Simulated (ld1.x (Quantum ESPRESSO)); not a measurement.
# Pseudopotential generation for curium: RRKJ, PBEsol

Do these settings give a usable potential? It is generated, then checked for transferability, scattering, ghosts and hardness.

Method: ld1.x (Quantum ESPRESSO) 7.5, PBEsol, scalar-relativistic.

### Step 1. Settings

Typed settings, in words:

| Quantity | Value |
| --- | --- |
| element | curium (Cm, Z = 96) |
| type | norm-conserving RRKJ (Kleinman–Bylander form) |
| frozen core | [Xe] 4f14 5d10 |
| valence charge | 18 |
| reference configuration | 5f7 6s2 6p6 6d1 7s2 7p0 |
| partial waves | 6p (bound): rc 1.95 bohr; 6d (bound): rc 3.15 bohr; 5f (bound): rc 1.50 bohr; 6s (bound): rc 1.16 bohr |
| occupied shells without a wave | 7s |
| local potential | the s channel |
| core correction | not asked for |

An earlier all-electron run gives the scale for the radii.

All-electron outer shells of the reference configuration (PBEsol, scalar-relativistic, ld1.x):

```json
{"shell": "5p", "level (eV)": "-247.39", "outermost node (bohr)": "0.38", "outermost maximum (bohr)": "0.65"}
{"shell": "5d", "level (eV)": "-120.98", "outermost node (bohr)": "0.40", "outermost maximum (bohr)": "0.73"}
{"shell": "6s", "level (eV)": "-56.11", "outermost node (bohr)": "0.72", "outermost maximum (bohr)": "1.23"}
{"shell": "6p", "level (eV)": "-25.98", "outermost node (bohr)": "0.82", "outermost maximum (bohr)": "1.49"}
{"shell": "5f", "level (eV)": "-6.81", "outermost node (bohr)": "0.40", "outermost maximum (bohr)": "0.91"}
{"shell": "7s", "level (eV)": "-4.56", "outermost node (bohr)": "1.60", "outermost maximum (bohr)": "3.23"}
{"shell": "6d", "level (eV)": "-2.03", "outermost node (bohr)": "0.98", "outermost maximum (bohr)": "2.25"}
{"shell": "7p", "level (eV)": "-1.08", "outermost node (bohr)": "2.06", "outermost maximum (bohr)": "4.76"}
```

### Step 2. The generation run

Input file Cm.in:

```
 &input
   title='Cm', zed=96., rel=1, dft='PBESOL', iswitch=3,
   config='[Rn] 5f7 6d1 7s2 7p0',
   nld=4, rlderiv=3.40, eminld=-6.0, emaxld=5.0, deld=0.02
 /
 &inputp
   pseudotype=2, tm=.false., rho0=0.02, lloc=0,
   nlcc=.false.,
   file_pseudopw='Cm.UPF', file_wfcaegen='ae.wfc', file_wfcncgen='nc.wfc', file_beta='beta', file_chi='chi'
 /
4
6P  2  1   6.00   0.00  1.95  1.95  0.0
6D  3  2   1.00   0.00  3.15  3.15  0.0
5F  4  3   7.00   0.00  1.50  1.50  0.0
6S  1  0   2.00   0.00  1.16  1.16  0.0
 &test
   configts(1)='5f7 6s2 6p6 6d1 7s2 7p0'
 /
```

Command:

```
$ ld1.x < Cm.in > Cm.out
```

The output, Cm.out (without the banner and most projector matrices):

```text
     Program LD1 v.7.5
     --------------------------- All-electron run ----------------------------

     Cm
     scalar relativistic calculation

     atomic number is 96.00
     dft =PBESOL   lsd =0 sic =0 latt =0  beta=0.20 tr2=1.0E-14
     Exchange-correlation= PBESOL
                           (   1   4  10   8   0   0   0)
     mesh =1295 r(mesh) = 100.54967 a.u. xmin = -7.00 dx = 0.01250
     1 Ry =  13.60569312 eV, c = 137.03599908

     n l     nl                  e(Ry)          e(Ha)          e(eV)
     1 0     1S 1( 2.00)     -9477.2735     -4738.6367   -128944.8743
     2 0     2S 1( 2.00)     -1801.6485      -900.8243    -24512.6771
     2 1     2P 1( 6.00)     -1471.5662      -735.7831    -20021.6783
     3 0     3S 1( 2.00)      -461.2860      -230.6430     -6276.1163
     3 1     3P 1( 6.00)      -370.6799      -185.3400     -5043.3570
     4 0     4S 1( 2.00)      -120.6383       -60.3191     -1641.3671
     4 1     4P 1( 6.00)       -91.1219       -45.5609     -1239.7766
     3 2     3D 1(10.00)      -297.6496      -148.8248     -4049.7289
     5 0     5S 1( 2.00)       -27.5107       -13.7554      -374.3027
     5 1     5P 1( 6.00)       -18.1828        -9.0914      -247.3902
     4 2     4D 1(10.00)       -63.3572       -31.6786      -862.0183
     6 0     6S 1( 2.00)        -4.1240        -2.0620       -56.1099
     5 2     5D 1(10.00)        -8.8917        -4.4459      -120.9781
     4 3     4F 1(14.00)       -34.5700       -17.2850      -470.3491
     6 1     6P 1( 6.00)        -1.9092        -0.9546       -25.9759
     5 3     5F 1( 7.00)        -0.5004        -0.2502        -6.8079
     6 2     6D 1( 1.00)        -0.1493        -0.0747        -2.0316
     7 0     7S 1( 2.00)        -0.3350        -0.1675        -4.5577
     7 1     7P 1( 0.00)        -0.0795        -0.0398        -1.0823

     final scf error:  5.2E-15 reached in  29 iterations

     Etot =  -62436.475994 Ry,  -31218.237997 Ha, -849491.532059 eV

     Ekin =   75004.784873 Ry,   37502.392436 Ha, 1020492.085738 eV
     Encl = -159498.753442 Ry,  -79749.376721 Ha,-2170091.092827 eV
     Eh   =   23062.797277 Ry,   11531.398639 Ha,  313785.342315 eV
     Exc  =   -1005.304703 Ry,    -502.652352 Ha,  -13677.867284 eV

     normalization and overlap integrals

     s(1S/1S) =  1.000000  <r> =   0.0128  <r2> =    0.0002  r(max) =   0.0075
     s(2S/2S) =  1.000000  <r> =   0.0536  <r2> =    0.0034  r(max) =   0.0450
     s(2P/2P) =  1.000000  <r> =   0.0507  <r2> =    0.0031  r(max) =   0.0392
     s(3S/3S) =  1.000000  <r> =   0.1386  <r2> =    0.0220  r(max) =   0.1285
     s(3P/3P) =  1.000000  <r> =   0.1439  <r2> =    0.0241  r(max) =   0.1318
     s(4S/4S) =  1.000000  <r> =   0.2987  <r2> =    0.1006  r(max) =   0.2860
     s(4P/4P) =  1.000000  <r> =   0.3239  <r2> =    0.1190  r(max) =   0.3082
     s(3D/3D) =  1.000000  <r> =   0.1312  <r2> =    0.0201  r(max) =   0.1079
     s(5S/5S) =  1.000000  <r> =   0.6126  <r2> =    0.4194  r(max) =   0.5831
     s(5P/5P) =  1.000000  <r> =   0.6923  <r2> =    0.5377  r(max) =   0.6526
     s(4D/4D) =  1.000000  <r> =   0.3352  <r2> =    0.1291  r(max) =   0.3082
     s(6S/6S) =  1.000000  <r> =   1.3429  <r2> =    2.0150  r(max) =   1.2345
     s(5D/5D) =  1.000000  <r> =   0.8044  <r2> =    0.7346  r(max) =   0.7303
     s(4F/4F) =  1.000000  <r> =   0.3275  <r2> =    0.1250  r(max) =   0.2653
     s(6P/6P) =  1.000000  <r> =   1.6820  <r2> =    3.1907  r(max) =   1.4891
     s(5F/5F) =  1.000000  <r> =   1.2311  <r2> =    1.8773  r(max) =   0.9145
     s(6D/6D) =  1.000000  <r> =   3.1857  <r2> =   12.4097  r(max) =   2.2494
     s(7S/7S) =  1.000000  <r> =   3.8077  <r2> =   16.4312  r(max) =   3.2322
     s(7P/7P) =  1.000000  <r> =   5.9176  <r2> =   40.5997  r(max) =   4.7619

     ------------------------ End of All-electron run ------------------------

     --------------------- Generating NC pseudopotential ---------------------

      Generating local pot.: lloc=0, matching radius rcloc =   1.1600

      Wfc   6P  rcut= 1.936  Estimated cut-off energy=       47.86 Ry
      This function has    0 nodes for 0 < r <    1.936

      Wfc   6D  rcut= 3.113  Estimated cut-off energy=       24.00 Ry
      This function has    0 nodes for 0 < r <    3.113

      Wfc   5F  rcut= 1.508  Estimated cut-off energy=      130.57 Ry
      This function has    0 nodes for 0 < r <    1.508

     ------------------- End of pseudopotential generation -------------------

     [... the all-electron block is printed once more ...]


     Computing logarithmic derivative in   3.41925
     Message from routine run_pseudo:
     Warning: convergence not achieved
     Computing logarithmic derivative in   3.41925
     Computing the partial wave expansion
       no projector for channel:   0
     R is outside the sphere for l=    1 j= 0.00
     R is outside the sphere for l=    2 j= 0.00
     R is outside the sphere for l=    3 j= 0.00

     ---------------------- Testing the pseudopotential ----------------------

     Cm
     scalar relativistic calculation

     atomic number is 96.00   valence charge is 18.00
     dft =PBESOL   lsd =0 sic =0 latt =0  beta=0.20 tr2=1.0E-14
     mesh =1295 r(mesh) = 100.54967 xmin = -7.00 dx = 0.01250

     n l     nl             e AE (Ry)        e PS (Ry)    De AE-PS (Ry)
     4 3     5F   1( 7.00)       -0.50037       -0.50037        0.00000
     1 0     6S   1( 2.00)       -4.12400       -4.12404        0.00004
     2 1     6P   1( 6.00)       -1.90919       -1.90920        0.00000
     3 2     6D   1( 1.00)       -0.14932       -0.14932        0.00000
     2 0     7S   1( 2.00)       -0.33498       -0.34514        0.01016  !
     3 1     7P   1( 0.00)       -0.07955       -0.08006        0.00051

     eps = 3.4E-13  iter =201

     Etot =  -62436.475994 Ry,  -31218.237997 Ha, -849491.532059 eV
     Etotps =  -189.799796 Ry,     -94.899898 Ha,   -2582.357774 eV

     Ekin =     117.292471 Ry,      58.646236 Ha,    1595.845370 eV
     Encl =    -394.196945 Ry,    -197.098472 Ha,   -5363.322664 eV
     Ehrt =     171.772989 Ry,      85.886494 Ha,    2337.090571 eV
     Ecxc =     -19.551029 Ry,      -9.775515 Ha,    -266.005307 eV
     Epseu=     -65.117281 Ry,     -32.558641 Ha,    -885.965745 eV

     ---------------------- End of pseudopotential test ----------------------
```

It took 4.6 s on 1 thread of Intel Xeon 6975P-C, shared host. (Generation and the later configuration tests together.)

All-electron and pseudo partial waves u(r) = r·R(r), from the program's wave files:

| r (bohr) | 5f AE | 5f PS | 6p AE | 6p PS |
| --- | --- | --- | --- | --- |
| 0.158 | -0.4169 | 0.0064 | -0.0089 | 0.0014 |
| 0.315 | -0.3150 | 0.0841 | 0.1999 | 0.0153 |
| 0.473 | 0.2763 | 0.3175 | -0.3834 | 0.0645 |
| 0.630 | 0.7237 | 0.6595 | -0.4337 | 0.1680 |
| 0.788 | 0.9312 | 0.9468 | -0.0783 | 0.3289 |
| 0.945 | 0.9699 | 1.0462 | 0.3364 | 0.5223 |
| 1.102 | 0.9211 | 0.9788 | 0.6511 | 0.7089 |
| 1.260 | 0.8341 | 0.8511 | 0.8356 | 0.8486 |
| 1.418 | 0.7362 | 0.7370 | 0.9091 | 0.9156 |
| 1.575 | 0.6410 | 0.6410 | 0.9048 | 0.9105 |
| 1.732 | 0.5537 | 0.5537 | 0.8530 | 0.8552 |
| 1.890 | 0.4759 | 0.4759 | 0.7750 | 0.7750 |
| 2.047 | 0.4086 | 0.4086 | 0.6868 | 0.6868 |
| 2.205 | 0.3503 | 0.3503 | 0.5971 | 0.5971 |
| 2.362 | 0.3009 | 0.3009 | 0.5125 | 0.5125 |
| 2.520 | 0.2585 | 0.2585 | 0.4350 | 0.4350 |
| 2.678 | 0.2226 | 0.2226 | 0.3662 | 0.3662 |
| 2.835 | 0.1922 | 0.1922 | 0.3069 | 0.3069 |
| 2.992 | 0.1663 | 0.1663 | 0.2559 | 0.2559 |
| 3.150 | 0.1441 | 0.1441 | 0.2123 | 0.2123 |
| 3.308 | 0.1251 | 0.1251 | 0.1756 | 0.1756 |
| 3.465 | 0.1090 | 0.1090 | 0.1450 | 0.1450 |
| 3.622 | 0.0951 | 0.0951 | 0.1194 | 0.1194 |
| 3.780 | 0.0830 | 0.0830 | 0.0981 | 0.0981 |
| 3.938 | 0.0725 | 0.0725 | 0.0804 | 0.0804 |
| 4.095 | 0.0635 | 0.0635 | 0.0659 | 0.0659 |

(Part 1 of 2 ends here.)
